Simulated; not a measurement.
# CH₄BBrSi: a few dozen steps of dynamics

Computed with an electronic-structure code, Gaussian basis. Level: revPBE/6-31G*.

### 1 The relaxed structure

The structure was relaxed beforehand with PBE0-D4/def2-TZVP.

SMILES `BrC1B[SiH2]1`, 8 atoms, charge 0, spin multiplicity 1.

Atoms are counted from 1 here; the program's logs count them from 0.

Bond lengths: Br1–C2 1.913 Å, C2–B3 1.472 Å, C2–Si4 2.075 Å, C2–H5 1.089 Å, B3–Si4 1.907 Å, B3–H6 1.185 Å, Si4–H7 1.486 Å, Si4–H8 1.479 Å. Angles: Br1–C2–B3 125.0°, Br1–C2–Si4 141.0°, Br1–C2–H5 108.2°, B3–C2–Si4 62.3°, B3–C2–H5 124.8°, Si4–C2–H5 86.5°, C2–B3–Si4 74.5°, C2–B3–H6 132.4°, Si4–B3–H6 134.9°, C2–Si4–B3 43.1°, C2–Si4–H7 127.4°, C2–Si4–H8 100.0°, B3–Si4–H7 121.8°, B3–Si4–H8 127.3°, H7–Si4–H8 110.5°.

As a file:

```mol
CH4BBrSi
  3D, bonds by distance, orders not assigned

  8  8  0  0  0  0  0  0  0  0999 V2000
   -2.2103    1.1743   -0.8166 Br  0  0
   -0.9010    0.0237   -0.0286 C   0  0
   -0.0339    0.3842    1.1052 B   0  0
    1.1123   -0.4578   -0.1649 Si  0  0
   -1.0977   -0.9944   -0.3622 H   0  0
    0.0358    1.3560    1.7798 H   0  0
    2.1745    0.2951   -0.8814 H   0  0
    1.0123   -1.8383   -0.6872 H   0  0
  1  2  8  0
  2  3  8  0
  3  4  8  0
  2  5  8  0
  3  6  8  0
  4  7  8  0
  4  8  8  0
  2  4  8  0
M  END
```

### 2 Dynamics

File in.yaml:

```yaml
crystal:
  periodic: [false, false, false]
  atoms:
    - {symbol: Br, position_ang: [-2.210322, 1.174346, -0.816573]}
    - {symbol: C, position_ang: [-0.900978, 0.023713, -0.028594]}
    - {symbol: B, position_ang: [-0.033852, 0.384170, 1.105216]}
    - {symbol: Si, position_ang: [1.112306, -0.457760, -0.164862]}
    - {symbol: H, position_ang: [-1.097726, -0.994397, -0.362198]}
    - {symbol: H, position_ang: [0.035760, 1.356045, 1.779845]}
    - {symbol: H, position_ang: [2.174495, 0.295105, -0.881418]}
    - {symbol: H, position_ang: [1.012318, -1.838322, -0.687215]}
basis:
  gaussian: {orbitals: "6-31G*"}
magnetization: {spin_polarized: true, initial_magnetization: 0}
hamiltonian: {xc: {name: revPBE}}
md: {timestep: 0.5 fs, n_steps: 30, ensemble: nve, temperature: 300, initial_velocities: maxwell_boltzmann, seed: 363}
```

Started as:

```console
> dft run in.yaml --threads 2 --pin off --events-out ev --progress --plain --max-ram 4352MiB
```

What time and memory should one allow on 2 threads of Arm Neoverse N1, shared host?

About 2.4 min, with a peak of 0.41 GiB.
